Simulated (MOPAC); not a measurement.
# PM6-D3 run of CH5F2NZr (SMILES [CH3][Zr]([NH2])([F])[F])

Aim: the vertical ionisation energy of CH5F2NZr at PM6-D3, from 2 runs. 

Program for the calculation: MOPAC 23.2.5.

2 further runs of the same task are left out: 2 set aside as unsound or not needed.

**1. The molecule**

CH5F2NZr has 10 atoms, charge 0, and is taken as a singlet. SMILES: `[CH3][Zr]([NH2])([F])[F]`. Geometry: optimised at PM6-D3. This is one conformer, not always the lowest.

Bond lengths: C1–Zr2 2.293 Å, Zr2–N3 2.116 Å, Zr2–F4 1.950 Å, Zr2–F5 1.950 Å, C1–H6 1.094 Å, C1–H7 1.091 Å, C1–H8 1.091 Å, N3–H9 1.008 Å, N3–H10 1.008 Å. Some angles: C1–Zr2–N3 112.1°, C1–Zr2–F4 107.0°, C1–Zr2–F5 107.0°, N3–Zr2–F4 108.8°, N3–Zr2–F5 108.8°, F4–Zr2–F5 113.2°, Zr2–C1–H6 107.3°, Zr2–C1–H7 111.3°, Zr2–C1–H8 111.3°, Zr2–N3–H9 126.4°.

**2. The harmonic vibrations at PM6-D3**

Contents of ch5f2nzr.mop:

```
PM6-D3 THERMO(298,398,100) FORCE THREADS=1 AUX(PRECISION=6)
frequencies of CH5F2NZr

C     -1.676067 +1    -0.430158 +1     0.210592 +1
Zr     0.252026 +1     0.534770 +1    -0.569789 +1
N      1.961144 +1    -0.130643 +1     0.485983 +1
F      0.429571 +1     0.019423 +1    -2.442216 +1
F      0.068564 +1     2.459857 +1    -0.317890 +1
H     -2.503139 +1    -0.035616 +1    -0.386983 +1
H     -1.647718 +1    -1.515424 +1     0.104389 +1
H     -1.847059 +1    -0.183945 +1     1.259405 +1
H      2.351714 +1     0.287023 +1     1.316005 +1
H      2.532448 +1    -0.929198 +1     0.258428 +1
```

On the command line:

```console
$ mopac ch5f2nzr.mop
```

ch5f2nzr.out, cut to the lines that bear on the results:

```text
MOPAC v23.2.5
PM6-D3 CALCULATION RESULTS
[...]
           Empirical Formula: C H5 N Zr F2  =    10 atoms
      MOLECULAR POINT GROUP   :   Cs
[...]
 DIPOLE           X         Y         Z       TOTAL
 POINT-CHG.     0.164     2.998     0.000     3.002
 HYBRID         0.233    -0.481     0.000     0.534
 SUM            0.397     2.517     0.000     2.548
          GRADIENT NORM =   0.01407
[...]
          ZERO POINT ENERGY      34.346 KCAL/MOL
[...]
 FREQUENCY            69.86         C  1 -- H  6         +29.4% (670.1%)      0.0%
[...]
 FREQUENCY            83.58         C  1 -- H  7         +32.5% (627.3%)     11.4%
[...]
 FREQUENCY          2692.88         C  1 -- H  8         +49.2% ( 72.0%)     97.7%
[...]
 FREQUENCY          2746.37         C  1 -- H  8         +38.6% ( 60.0%)     98.0%
[...]
 FREQUENCY          2799.41         N  3 -- H 10         +49.7% ( 72.2%)     97.6%
[...]
 FREQUENCY          2861.90         N  3 -- H  9         +49.8% ( 69.2%)     98.3%
[...]
   TEMP. (K)   PARTITION FUNCTION   H.O.F.    ENTHALPY  HEAT CAPACITY ENTROPY
                                   KCAL/MOL   CAL/MOLE    CAL/K/MOL  CAL/K/MOL
 298.00  VIB.     0.9184D+03                  4173.9825    23.6775    27.5646
         ROT.     0.2279D+06                   888.2803     2.9808    27.4965
         INT.     0.2093D+09                  5062.2628    26.6583    55.0611
         TRA.     0.1962D+28                  1480.4672     4.9680    41.1219
         TOT.                     -208.821    6542.7300    31.6264    96.1830
 298.00  VIB.     0.9184D+03                  4173.9825    23.6775    27.5646
         ROT.     0.2279D+06                   888.2803     2.9808    27.4965
[...]
           FORCE CONSTANT IN CARTESIAN COORDINATES (Millidynes/A)
    ATOM   CHEMICAL       X               Y               Z
   NUMBER   SYMBOL  FORCE CONSTANT  FORCE CONSTANT  FORCE CONSTANT
      1       C        4.380127        5.452021        5.459277
      2      Zr        3.647570        4.499981        4.984996
      3       N        1.590436        5.683727        5.440915
      4       F        0.387497        0.796514        2.249677
      5       F        0.380822        0.791124        2.261741
      6       H        0.637770        3.718544        0.517219
      7       H        0.797977        1.257397        2.870601
      8       H        0.808007        1.263282        2.854686
      9       H        0.357615        1.731851        3.219893
     10       H        0.363671        1.724500        3.221187
[...]
 * JOB ENDED NORMALLY *
[...]
```

Run time: 0.16 s. Hardware: 1 thread of Intel Xeon Platinum 8375C at 2.90GHz (Ice Lake), shared host.

**3. The doublet cation: the energy at PM6-D3**

Contents of calc.mop:

```
PM6-D3 DOUBLET 1SCF CHARGE=1 DISP AUX(PRECISION=9) THREADS=1


C -1.676067 1 -0.430158 1 0.210592 1
Zr 0.252026 1 0.534770 1 -0.569789 1
N 1.961144 1 -0.130643 1 0.485983 1
F 0.429571 1 0.019423 1 -2.442216 1
F 0.068564 1 2.459857 1 -0.317890 1
H -2.503139 1 -0.035616 1 -0.386983 1
H -1.647718 1 -1.515424 1 0.104389 1
H -1.847059 1 -0.183945 1 1.259405 1
H 2.351714 1 0.287023 1 1.316005 1
H 2.532448 1 -0.929198 1 0.258428 1
```

On the command line:

```console
$ mopac calc.mop
```

calc.out, cut to the lines that bear on the results:

```text
MOPAC v23.2.5
PM6-D3 CALCULATION RESULTS
[...]
           Empirical Formula: C H5 N Zr F2  =    10 atoms
      MOLECULAR POINT GROUP   :   Cs
[...]
     SCF FIELD WAS ACHIEVED
[...]
                              SUM =        -12.34476 KCAL/MOL = FINAL HEAT OF FORMATION
          TOTAL ENERGY            =      -1367.28514 EV
          ELECTRONIC ENERGY       =      -3354.29322 EV
          CORE-CORE REPULSION     =       1987.00808 EV
          COSMO AREA              =        155.84 SQUARE ANGSTROMS
          COSMO VOLUME            =        174.46 CUBIC ANGSTROMS
          IONIZATION POTENTIAL    =         13.758125 EV
          ALPHA SOMO LUMO (EV)    =        -13.758 -4.783
          BETA  SOMO LUMO (EV)    =        -13.766 -8.069
          NO. OF ALPHA ELECTRONS  =         16
          NO. OF BETA  ELECTRONS  =         15
          MOLECULAR WEIGHT        =        160.2740         POINT GROUP:  Cs
[...]
              NET ATOMIC CHARGES AND DIPOLE CONTRIBUTIONS
  ATOM NO.   TYPE          CHARGE      No. of ELECS.   s-Pop       p-Pop       d-Pop
    1          C          -0.396127        4.3961     1.16563     3.23050
    2         Zr           1.762374        2.2376     0.20705     0.66062     1.36996
    3          N          -0.636513        5.6365     1.52773     4.10878
    4          F          -0.436483        7.4365     1.92433     5.51215
    5          F          -0.436476        7.4365     1.92433     5.51214
    6          H           0.221155        0.7788     0.77885
    7          H           0.219766        0.7802     0.78023
    8          H           0.219765        0.7802     0.78023
    9          H           0.241259        0.7587     0.75874
   10          H           0.241280        0.7587     0.75872
 DIPOLE           X         Y         Z       TOTAL
 POINT-CHG.    -3.564    -4.621     4.702     7.495
 HYBRID        -1.081    -0.104    -0.064     1.088
 SUM           -4.646    -4.725     4.638     8.088
[...]
                    (S**2)  =    0.752036
[...]
 * JOB ENDED NORMALLY *
[...]
```

Run time: 0.04 s. Hardware: 1 thread of Intel Xeon Platinum 8375C at 2.90GHz (Ice Lake), shared host.

**4. What came out**

At PM6-D3:

| quantity | value |
| --- | --- |
| run 2, PM6-D3: heat of formation | -208.8 kcal/mol |
| run 2, PM6-D3: lowest harmonic wavenumber | 70 cm⁻¹ |
| run 2, PM6-D3: highest harmonic wavenumber | 2862 cm⁻¹ |
| run 2, PM6-D3: zero-point energy | 143.7 kJ/mol |
| doublet cation: total energy | -50.24680 Eh |
| doublet cation: HOMO energy (over α and β) | -13.76 eV |
| doublet cation: LUMO energy (over α and β) | -8.07 eV |
| doublet cation: dispersion energy | -6.93 kJ/mol |
| doublet cation: heat of formation | -12.3 kcal/mol |
| doublet cation: ⟨S²⟩ | 0.752 |
| vertical ionisation energy (to the doublet cation) | 8.520 eV |

**Reading.** The vertical ionisation energy comes to 8.52 eV (196 kcal/mol). All 24 modes (run 2, PM6-D3) are real, so the shape is a minimum at this level.
